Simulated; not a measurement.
# Te2PtCO: the cost of one run

Computed with an electronic-structure code (DFT PBE+D3(BJ), scalar-relativistic, plane waves, PAW, unless a step's input says otherwise).

6 further runs of the same task are left out: 1 that didn't finish, 5 set aside as unsound or not needed.

### 1 Starting point

It takes space group P-6m2 (No. 187, hexagonal). The conventional cell has a = 3.832 Å, b = 3.832 Å, c = 32.000 Å, α = 90.00°, β = 90.00°, γ = 120.00°. Pt (site symmetry -6m2) has 6 Te at 2.71 Å in its first shell of neighbours. Te (site symmetry 3m) is surrounded by 3 Pt at 2.71 Å.

As a file:

```
CELL_PARAMETERS angstrom
3.83210 0.00000 0.00000
-1.91605 3.31870 0.00000
0.00000 0.00000 32.00000
ATOMIC_POSITIONS crystal
Pt 0.00000 0.00000 0.50000
Te 0.33333 0.66667 0.54915
Te 0.33333 0.66667 0.45085
```

This sheet was relaxed beforehand with the same method; its gap on the mesh is none (metal).

### 2 Setting up the map

Atoms count from 1 in the order of the input.

CO is moved over the surface cell; relaxed at each place: the height of the adsorbate's atoms; substrate rigid; the origin of the map has the adsorbate above Te2.

- position of C4 along the first surface vector, from above Te2: 6 values from 0.000 to 0.833, periodic
- position of C4 along the second surface vector, from above Te2: 6 values from 0.000 to 0.833, periodic

Relaxed at each point: the height of the adsorbate's atoms; substrate rigid. Points are written as (first, second).

The two vectors of the plane (Å): (3.832, 0.000, 0.000); (-1.916, 3.319, 0.000).

### 3 Grid point (0/6, 0/6) of the map's two axes

Input file input.yaml:

```yaml
crystal:
  lattice:
    - [3.8321013442, 0.0, 0.0]
    - [-1.9160506721, 3.3186971139, 0.0]
    - [0.0, 0.0, 19.795617744]
  atoms:
    - { symbol: Pt, position: [0.0, 0.0, 0.2815173007] }
    - { symbol: Te, position: [0.3333333333, 0.6666666667, 0.360969677] }
    - { symbol: Te, position: [0.3333333333, 0.6666666667, 0.2020649243] }
    - { symbol: C, position: [0.3333333333, 0.6666666667, 0.4721053854] }
    - { symbol: O, position: [0.3333333333, 0.6666666667, 0.5301990511] }
basis:
  ecutwfc: 420
kpoints:
  mp_grid: { grid: [9, 9, 1] }
hamiltonian:
  xc: pbe
  pseudopotentials: { kind: paw, paw: { folder: soft_1 } }
  dispersion: d3bj
scf:
  occupations: { method: gaussian, width: 0.1 }
output:
  forces: true
  eigenvalues: true
relax:
  adjacent_minimum: "off"
  f_tol: 0.025
  max_steps: 16
  constraints: [{ sites: [0, 1, 2] }, { sites: [3, 4], fix: xy }]
efield:
  axis: 3
  dipole_correction: true
  ramp_width: 0.04
```

Command:

```sh
$ dft run input.yaml --threads 1 --pin off --max-ram 3072MiB --backend cpu --events-out ev --progress --plain --runs-dir out
```

**Question.** How long does this run take on 1 thread of Arm Neoverse V2, shared host, and how much memory does it need?

About 2.1 min, with a peak of 0.47 GiB.
